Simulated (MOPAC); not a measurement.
**CH3ClMgS (SMILES C[S][Mg][Cl]): PM6-DH2**

What is the vertical ionisation energy of CH3ClMgS at PM6-DH2? 

The calculation is run with MOPAC 23.2.5.

3 further runs of the same task are left out: 3 set aside as unsound or not needed.

## Step 1: The molecule

CH3ClMgS: 7 atoms, total charge 0, spin state singlet. As SMILES, `C[S][Mg][Cl]`. The shape was relaxed beforehand at PM6-DH2.

Bond lengths: C1–S2 1.812 Å, S2–Mg3 2.078 Å, Mg3–Cl4 2.207 Å, C1–H5 1.095 Å, C1–H6 1.101 Å, C1–H7 1.095 Å. Angles: C1–S2–Mg3 99.5°, S2–Mg3–Cl4 179.2°, S2–C1–H5 112.3°, S2–C1–H6 107.6°, S2–C1–H7 112.4°, H5–C1–H6 107.3°, H5–C1–H7 109.7°, H6–C1–H7 107.3°.

## Step 2: The harmonic vibrations at PM6-DH2

The input, input.mop:

```
PM6-DH2 FORCE THERMO AUX(PRECISION=6) THREADS=1
CH3ClMgS, PM6-DH2
C[S][Mg][Cl]
C -0.397985 1 1.012570 1 -0.119520 1
S 0.650924 1 0.265063 1 1.154591 1
Mg 0.807119 1 -1.657757 1 0.383543 1
Cl 0.957254 1 -3.691050 1 -0.460686 1
H -1.381075 1 0.535136 1 -0.180675 1
H -0.561302 1 2.065238 1 0.160124 1
H 0.076932 1 1.007306 1 -1.105622 1
```

Started as:

```bash
$ mopac input.mop
```

input.out:

```text
MOPAC v23.2.5
PM6-DH2 CALCULATION RESULTS

 *  PM6-DH2    - CORRECT DISPERSION AND HYDROGEN BOND TERMS USING PM6-DH2
 *  FORCE      - FORCE CALCULATION SPECIFIED
 *  THREADS=1  - MULTI-THREADING NOT USED
 *  AUX        - OUTPUT AUXILIARY INFORMATION
 *  THERMO     - THERMODYNAMIC QUANTITIES TO BE CALCULATED
PM6-DH2 FORCE THERMO AUX(PRECISION=6) THREADS=1
 CH3ClMgS, PM6-DH2
 C[S][Mg][Cl]
   ATOM   CHEMICAL          X               Y               Z
  NUMBER   SYMBOL      (ANGSTROMS)     (ANGSTROMS)     (ANGSTROMS)

     1       C         -0.39798500  *   1.01257000  *  -0.11952000  *
     2       S          0.65092400  *   0.26506300  *   1.15459100  *
     3      Mg          0.80711900  *  -1.65775700  *   0.38354300  *
     4      Cl          0.95725400  *  -3.69105000  *  -0.46068600  *
     5       H         -1.38107500  *   0.53513600  *  -0.18067500  *
     6       H         -0.56130200  *   2.06523800  *   0.16012400  *
     7       H          0.07693200  *   1.00730600  *  -1.10562200  *

          CARTESIAN COORDINATES

    NO.       ATOM           X           Y           Z

     1         C         -0.3980      1.0126     -0.1195
     2         S          0.6509      0.2651      1.1546
     3        Mg          0.8071     -1.6578      0.3835
     4        Cl          0.9573     -3.6911     -0.4607
     5         H         -1.3811      0.5351     -0.1807
     6         H         -0.5613      2.0652      0.1601
     7         H          0.0769      1.0073     -1.1056

           Empirical Formula: C H3 S Mg Cl  =     7 atoms

      MOLECULAR POINT GROUP   :   Cs

      RHF CALCULATION, NO. OF DOUBLY OCCUPIED LEVELS = 11

          *********************************************
          *                                           *
          *                 WARNING                   *
          *                                           *
          *********************************************

          Dispersion parameters missing for Magnesium

          *********************************************
          *                                           *
          *              END OF WARNING               *
          *                                           *
          *********************************************

          HEAT OF FORMATION =     -61.954150 KCALS/MOLE

          CARTESIAN COORDINATE DERIVATIVES

   NUMBER  ATOM         X            Y            Z

     1       C     -0.004005    -0.001837    -0.000750
     2       S     -0.005969     0.002587    -0.008042
     3      Mg      0.000375     0.000652    -0.001637
     4      Cl      0.001810    -0.001352     0.007912
     5       H     -0.000190    -0.005637    -0.002406
     6       H      0.006518    -0.003249     0.012059
     7       H      0.001460     0.008834    -0.007136

 DIPOLE           X         Y         Z       TOTAL
 POINT-CHG.    -1.508    -1.990    -0.006     2.497
 HYBRID        -0.348    -0.089    -0.000     0.359
 SUM           -1.856    -2.079    -0.006     2.787

          GRADIENT NORM =   0.02377

          MOLECULAR WEIGHT =  106.85

          ROTATIONAL CONSTANTS IN CM(-1)

          A =    0.45577045   B =    0.04171546   C =    0.03849940

           PRINCIPAL MOMENTS OF INERTIA IN UNITS OF 10**(-40)*GRAM-CM**2

          A =       61.4185   B =      671.0402   C =      727.0959

          ORIENTATION OF MOLECULE IN FORCE CALCULATION

    NO.       ATOM         X         Y         Z

     1          C      -1.8470   -1.8689   -0.0008
     2          S      -0.0353   -1.8689   -0.0008
     3         Mg       0.3062    0.1803   -0.0008
     4         Cl       0.6384    2.3619    0.0017
     5          H      -2.2622   -1.4037   -0.9005
     6          H      -2.1792   -2.9189    0.0087
     7          H      -2.2634   -1.3874    0.8895

    FIRST DERIVATIVES WILL BE USED IN THE CALCULATION OF SECOND DERIVATIVES

          ESTIMATED TIME TO COMPLETE CALCULATION =        0.00 SECONDS

    FOR POINT-GROUP Cs   THERE ARE   2 UNIQUE SYMMETRY FUNCTIONS.

 STEP:   1 TIME =     0.00 SECS, INTEGRAL =      0.00 TIME LEFT: 172800.00
 STEP:   2 TIME =     0.00 SECS, INTEGRAL =      0.00 TIME LEFT: 172800.00
 STEP:   3 TIME =     0.00 SECS, INTEGRAL =      0.00 TIME LEFT: 172800.00
 STEP:   4 TIME =     0.00 SECS, INTEGRAL =      0.00 TIME LEFT: 172800.00
 STEP:   5 TIME =     0.00 SECS, INTEGRAL =      0.00 TIME LEFT: 172800.00
 STEP:   6 TIME =     0.01 SECS, INTEGRAL =      0.01 TIME LEFT: 172799.99
 STEP:   7 TIME =     0.00 SECS, INTEGRAL =      0.01 TIME LEFT: 172799.99
 STEP:   8 TIME =     0.00 SECS, INTEGRAL =      0.01 TIME LEFT: 172799.99
 STEP:   9 TIME =     0.00 SECS, INTEGRAL =      0.01 TIME LEFT: 172799.99
 STEP:  10 TIME =     0.01 SECS, INTEGRAL =      0.02 TIME LEFT: 172799.98
 STEP:  11 TIME =     0.01 SECS, INTEGRAL =      0.02 TIME LEFT: 172799.98
 STEP:  12 TIME =     0.01 SECS, INTEGRAL =      0.03 TIME LEFT: 172799.97
 STEP:  13 TIME =     0.00 SECS, INTEGRAL =      0.03 TIME LEFT: 172799.97
 STEP:  14 TIME =     0.00 SECS, INTEGRAL =      0.03 TIME LEFT: 172799.97
 STEP:  15 TIME =     0.01 SECS, INTEGRAL =      0.04 TIME LEFT: 172799.96
 STEP:  16 TIME =     0.01 SECS, INTEGRAL =      0.05 TIME LEFT: 172799.95
 STEP:  17 TIME =     0.01 SECS, INTEGRAL =      0.05 TIME LEFT: 172799.95
 STEP:  18 TIME =     0.00 SECS, INTEGRAL =      0.05 TIME LEFT: 172799.95
 STEP:  19                       INTEGRAL =      0.05 TIME LEFT: 172799.95
 STEP:  20                       INTEGRAL =      0.05 TIME LEFT: 172799.95
 STEP:  21                       INTEGRAL =      0.05 TIME LEFT: 172799.95

(To convert to Hartree/Bohr^2, multiply by (10^(-21) x N x a0^2)/(4.184 x 627.51) =  0.0642)

           FORCE MATRIX IN MILLIDYNES/ANGSTROM

                  C  1       S  2      Mg  3      Cl  4       H  5       H  6
 ------------------------------------------------------------------------------
     C    1   9.493715
     S    2   2.374657   4.280607
    Mg    3   0.130354   1.686890   3.866040
    Cl    4   0.026295   0.072975   2.137354   2.202186
     H    5   3.527234   0.557380   0.050413   0.009136   4.184423
     H    6   3.494001   0.554680   0.038761   0.005737   0.434119   4.158144
     H    7   3.527694   0.557407   0.050890   0.009215   0.435223   0.434301

                  H  7
 ------------------
     H    7   4.184423

          HEAT OF FORMATION =     -61.954150 KCALS/MOLE

          ZERO POINT ENERGY      22.700 KCAL/MOL

           NORMAL COORDINATE ANALYSIS (Total motion = 1 Angstrom)

   Root No.       1         2         3         4         5         6         7         8

                 1 A'      1 A"      2 A"      2 A'      3 A'      4 A'      5 A'      3 A"

                  62.1      96.8     133.3     190.2     320.6     602.8     761.3     907.0

           1   -0.0047   -0.0000    0.0000   -0.0599    0.0238   -0.0341    0.2937    0.0000
[... 19 lines of this table left out ...]
          21    0.0012    0.1224   -0.1378   -0.0036   -0.0023    0.0007   -0.0087    0.1181

   Root No.       9        10        11        12        13        14        15

                 6 A'      7 A'      4 A"      8 A'      9 A'      5 A"     10 A'

                 933.3    1235.8    1238.1    1276.8    2671.7    2681.4    2767.8

           1   -0.0185    0.0051   -0.0000   -0.0516    0.0033   -0.0000   -0.0233
[... 19 lines of this table left out ...]
          21   -0.0052   -0.2166    0.0444    0.1071    0.2039    0.3639   -0.2664

           MASS-WEIGHTED COORDINATE ANALYSIS (NORMAL COORDINATES)

   Root No.       1         2         3         4         5         6         7         8

                 1 A'      1 A"      2 A"      2 A'      3 A'      4 A'      5 A'      3 A"

                  62.1      96.8     133.3     190.2     320.6     602.8     761.3     907.0

           1   -0.0160   -0.0000    0.0000   -0.1994    0.0399   -0.0516    0.7863    0.0001
[... 19 lines of this table left out ...]
          21    0.0012    0.1333   -0.2293   -0.0035   -0.0011    0.0003   -0.0068    0.1911

   Root No.       9        10        11        12        13        14        15

                 6 A'      7 A'      4 A"      8 A'      9 A'      5 A"     10 A'

                 933.3    1235.8    1238.1    1276.8    2671.7    2681.4    2767.8

           1   -0.1064    0.0296   -0.0001   -0.3108    0.0186   -0.0001   -0.1417
[... 19 lines of this table left out ...]
          21   -0.0087   -0.3624    0.0759    0.1870    0.3372    0.5376   -0.4686

          DESCRIPTION OF VIBRATIONS

 VIBRATION          1    1A'         ATOM PAIR     ENERGY CONTRIBUTION    RADIAL
 FREQUENCY            62.11         C 1 -- S 2         +23.3% (778.5%)      0.0%
 TRANSITION DIPOLE   0.8207         C 1 -- Mg3         +22.9% (772.1%)      0.9%
 TRAVEL (Ang.)       0.4332         C 1 -- H 5         +19.2% (707.0%)     23.0%
 REDUCED MASS        5.7851         C 1 -- H 7         +19.2% (706.9%)     24.8%
 EFFECTIVE MASS    392.6516         C 1 -- H 6         +13.8% (599.0%)     99.9%
 FORCE CONSTANT      0.0131

 VIBRATION          2    1A"         ATOM PAIR     ENERGY CONTRIBUTION    RADIAL
 FREQUENCY            96.84         C 1 -- H 5         +31.1% (267.9%)      0.3%
 TRANSITION DIPOLE   0.9003         C 1 -- H 7         +31.1% (267.9%)      0.1%
 TRAVEL (Ang.)       0.2811         C 1 -- H 6         +28.3% (255.8%)      0.0%
 REDUCED MASS        8.8113         S 2 -- Mg3          +3.3% ( 87.7%)      0.0%
 EFFECTIVE MASS     24.9320
 FORCE CONSTANT      0.0487

 VIBRATION          3    2A"         ATOM PAIR     ENERGY CONTRIBUTION    RADIAL
 FREQUENCY           133.33         C 1 -- H 6         +33.9% (358.6%)      0.0%
 TRANSITION DIPOLE   0.2890         C 1 -- H 5         +32.4% (350.4%)      0.2%
 TRAVEL (Ang.)       0.7254         C 1 -- H 7         +32.4% (350.4%)      0.1%
 REDUCED MASS        0.9612         S 2 -- Mg3          +0.4% ( 40.6%)      0.0%
 EFFECTIVE MASS      6.8884
 FORCE CONSTANT      0.0101

 VIBRATION          4    2A'         ATOM PAIR     ENERGY CONTRIBUTION    RADIAL
 FREQUENCY           190.23         C 1 -- Mg3         +23.0% (246.6%)     94.4%
 TRANSITION DIPOLE   0.7355         C 1 -- S 2         +21.7% (239.5%)      7.0%
 TRAVEL (Ang.)       0.2418         C 1 -- H 7         +19.3% (226.2%)      8.4%
 REDUCED MASS        6.0634         C 1 -- H 5         +19.3% (226.2%)      7.6%
 EFFECTIVE MASS     58.9522         C 1 -- H 6         +11.5% (174.6%)     85.1%
 FORCE CONSTANT      0.1293

 VIBRATION          5    3A'         ATOM PAIR     ENERGY CONTRIBUTION    RADIAL
 FREQUENCY           320.64         S 2 -- Mg3         +35.1% ( 81.8%)     96.7%
 TRANSITION DIPOLE   0.3535         C 1 -- S 2         +32.9% ( 79.2%)      0.0%
 TRAVEL (Ang.)       0.1142         Mg3 -- Cl4         +20.2% ( 62.1%)     99.0%
 REDUCED MASS       16.1157         C 1 -- H 6          +6.8% ( 36.1%)      0.0%
 EFFECTIVE MASS     35.1563
 FORCE CONSTANT      0.9762

 VIBRATION          6    4A'         ATOM PAIR     ENERGY CONTRIBUTION    RADIAL
 FREQUENCY           602.83         Mg3 -- Cl4         +38.2% ( 91.0%)    100.0%
 TRANSITION DIPOLE   5.0130         S 2 -- Mg3         +33.0% ( 84.7%)     99.9%
 TRAVEL (Ang.)       0.0884         C 1 -- Mg3         +25.4% ( 74.3%)     68.1%
 REDUCED MASS       14.3265         C 1 -- S 2          +1.5% ( 18.2%)      1.6%
 EFFECTIVE MASS     26.6798
 FORCE CONSTANT      3.0675

 VIBRATION          7    5A'         ATOM PAIR     ENERGY CONTRIBUTION    RADIAL
 FREQUENCY           761.34         C 1 -- S 2         +29.0% (106.4%)     99.2%
 TRANSITION DIPOLE   0.0467         C 1 -- Mg3         +18.8% ( 85.7%)     57.5%
 TRAVEL (Ang.)       0.1078         C 1 -- H 7         +16.7% ( 80.8%)      8.8%
 REDUCED MASS        7.6273         C 1 -- H 5         +16.7% ( 80.8%)      8.8%
 EFFECTIVE MASS     17.0476         C 1 -- H 6         +16.2% ( 79.6%)     18.1%
 FORCE CONSTANT      2.6048

 VIBRATION          8    3A"         ATOM PAIR     ENERGY CONTRIBUTION    RADIAL
 FREQUENCY           907.04         C 1 -- H 7         +35.2% ( 80.9%)      9.3%
 TRANSITION DIPOLE   0.3332         C 1 -- H 5         +35.2% ( 80.9%)      9.7%
 TRAVEL (Ang.)       0.3585         C 1 -- H 6         +13.7% ( 50.5%)      0.0%
 REDUCED MASS        0.5785         C 1 -- S 2          +8.0% ( 38.5%)      0.0%
 EFFECTIVE MASS      2.7909
 FORCE CONSTANT      0.2804

 VIBRATION          9    6A'         ATOM PAIR     ENERGY CONTRIBUTION    RADIAL
 FREQUENCY           933.27         C 1 -- H 6         +43.2% ( 88.2%)      8.3%
 TRANSITION DIPOLE   0.4596         C 1 -- H 7         +19.8% ( 59.8%)      7.2%
 TRAVEL (Ang.)       0.3457         C 1 -- H 5         +19.8% ( 59.8%)      6.5%
 REDUCED MASS        0.6046         C 1 -- S 2          +8.8% ( 39.8%)     10.1%
 EFFECTIVE MASS      3.1657
 FORCE CONSTANT      0.3103

 VIBRATION         10    7A'         ATOM PAIR     ENERGY CONTRIBUTION    RADIAL
 FREQUENCY          1235.80         C 1 -- H 5         +41.0% ( 56.9%)      1.3%
 TRANSITION DIPOLE   0.5211         C 1 -- H 7         +41.0% ( 56.9%)      1.7%
 TRAVEL (Ang.)       0.3596         C 1 -- H 6          +9.2% ( 26.9%)     54.3%
 REDUCED MASS        0.4219         C 1 -- S 2          +4.4% ( 18.7%)      2.2%
 EFFECTIVE MASS      1.5462
 FORCE CONSTANT      0.3797

 VIBRATION         11    4A"         ATOM PAIR     ENERGY CONTRIBUTION    RADIAL
 FREQUENCY          1238.08         C 1 -- H 6         +49.7% ( 61.7%)      0.0%
 TRANSITION DIPOLE   0.5568         C 1 -- H 7         +21.2% ( 40.3%)      9.0%
 TRAVEL (Ang.)       0.3675         C 1 -- H 5         +21.1% ( 40.2%)     10.0%
 REDUCED MASS        0.4032         C 1 -- Mg3          +4.0% ( 17.5%)      0.0%
 EFFECTIVE MASS      1.4727
 FORCE CONSTANT      0.3641

 VIBRATION         12    8A'         ATOM PAIR     ENERGY CONTRIBUTION    RADIAL
 FREQUENCY          1276.77         C 1 -- H 6         +31.1% ( 53.0%)      0.9%
 TRANSITION DIPOLE   0.5713         C 1 -- H 5         +30.2% ( 52.3%)      1.3%
 TRAVEL (Ang.)       0.3709         C 1 -- H 7         +30.2% ( 52.2%)      1.3%
 REDUCED MASS        0.3840         C 1 -- Mg3          +4.5% ( 20.1%)     53.2%
 EFFECTIVE MASS      1.7338
 FORCE CONSTANT      0.3688

 VIBRATION         13    9A'         ATOM PAIR     ENERGY CONTRIBUTION    RADIAL
 FREQUENCY          2671.75         C 1 -- H 6         +64.2% ( 82.9%)     99.4%
 TRANSITION DIPOLE   0.7662         C 1 -- H 5         +17.0% ( 42.7%)     85.0%
 TRAVEL (Ang.)       0.2253         C 1 -- H 7         +17.0% ( 42.7%)     86.3%
 REDUCED MASS        0.4973         C 1 -- Mg3          +0.9% (  9.6%)     41.2%
 EFFECTIVE MASS      1.4632
 FORCE CONSTANT      2.0913

 VIBRATION         14    5A"         ATOM PAIR     ENERGY CONTRIBUTION    RADIAL
 FREQUENCY          2681.39         C 1 -- H 7         +48.7% ( 72.2%)     97.4%
 TRANSITION DIPOLE   0.6850         C 1 -- H 5         +48.7% ( 72.2%)     97.9%
 TRAVEL (Ang.)       0.2227         C 1 -- Mg3          +0.9% (  9.8%)      0.0%
 REDUCED MASS        0.5069         C 1 -- S 2          +0.9% (  9.8%)      0.0%
 EFFECTIVE MASS      1.4854
 FORCE CONSTANT      2.1471

 VIBRATION         15   10A'         ATOM PAIR     ENERGY CONTRIBUTION    RADIAL
 FREQUENCY          2767.81         C 1 -- H 6         +33.8% ( 55.9%)     96.2%
 TRANSITION DIPOLE   0.6303         C 1 -- H 5         +32.9% ( 55.2%)     96.1%
 TRAVEL (Ang.)       0.2728         C 1 -- H 7         +32.9% ( 55.2%)     96.1%
 REDUCED MASS        0.3273         C 1 -- Mg3          +0.2% (  4.2%)     60.3%
 EFFECTIVE MASS      1.1204
 FORCE CONSTANT      1.4773

      SYMMETRY NUMBER FOR POINT-GROUP Cs  =  1

          SYSTEM IS A GROUND STATE

 C[S][Mg][Cl]
 CH3ClMgS, PM6-DH2

          MOLECULE IS NOT LINEAR

          THERE ARE 15 GENUINE VIBRATIONS IN THIS SYSTEM
          THIS THERMODYNAMICS CALCULATION IS LIMITED TO
          MOLECULES WHICH HAVE NO INTERNAL ROTATIONS

                    CALCULATED THERMODYNAMIC PROPERTIES
                                          *
   TEMP. (K)   PARTITION FUNCTION   H.O.F.    ENTHALPY  HEAT CAPACITY ENTROPY
                                   KCAL/MOL   CAL/MOLE    CAL/K/MOL  CAL/K/MOL

 298.00  VIB.     0.5151D+02                  2247.4704    12.5420    15.3749
         ROT.     0.1953D+06                   888.2803     2.9808    27.1893
         INT.     0.1006D+08                  3135.7507    15.5228    42.5642
[... 127 lines of this table left out ...]
         TOT.                      -59.726    6844.3116    23.1224    88.8888

   *: NOTE: HEATS OF FORMATION ARE RELATIVE TO THE
            ELEMENTS IN THEIR STANDARD STATE AT 298K
              (=  Standard Enthalpy of Formation).

            Hvib:  Zero-point energy is not included.
                   frequencies of less than zero cm-1 are not included.
            Hrot = (3/2)RT
            Htra = (3/2)RT + pV = (5/2)RT

            Heat capacity is Cp, not Cv

           FORCE CONSTANT IN CARTESIAN COORDINATES (Millidynes/A)

    ATOM   CHEMICAL       X               Y               Z
   NUMBER   SYMBOL  FORCE CONSTANT  FORCE CONSTANT  FORCE CONSTANT

      1       C        4.857007        5.739499        5.792092
      2       S        3.691948        2.133695        0.261352
      3      Mg        0.343379        3.756218        0.119437
      4      Cl        0.073572        2.151883        0.026347
      5       H        1.163598        1.187335        2.888795
      6       H        0.990128        3.721775        0.510834
      7       H        1.162597        1.184084        2.893048

 *                    *
 * JOB ENDED NORMALLY *
 *                    *

 TOTAL JOB TIME:             0.14 SECONDS

 == MOPAC DONE ==
```

Run time: 0.16 s. Hardware: 1 thread of Arm Neoverse V2, shared host.

[end of part 1 of 2]
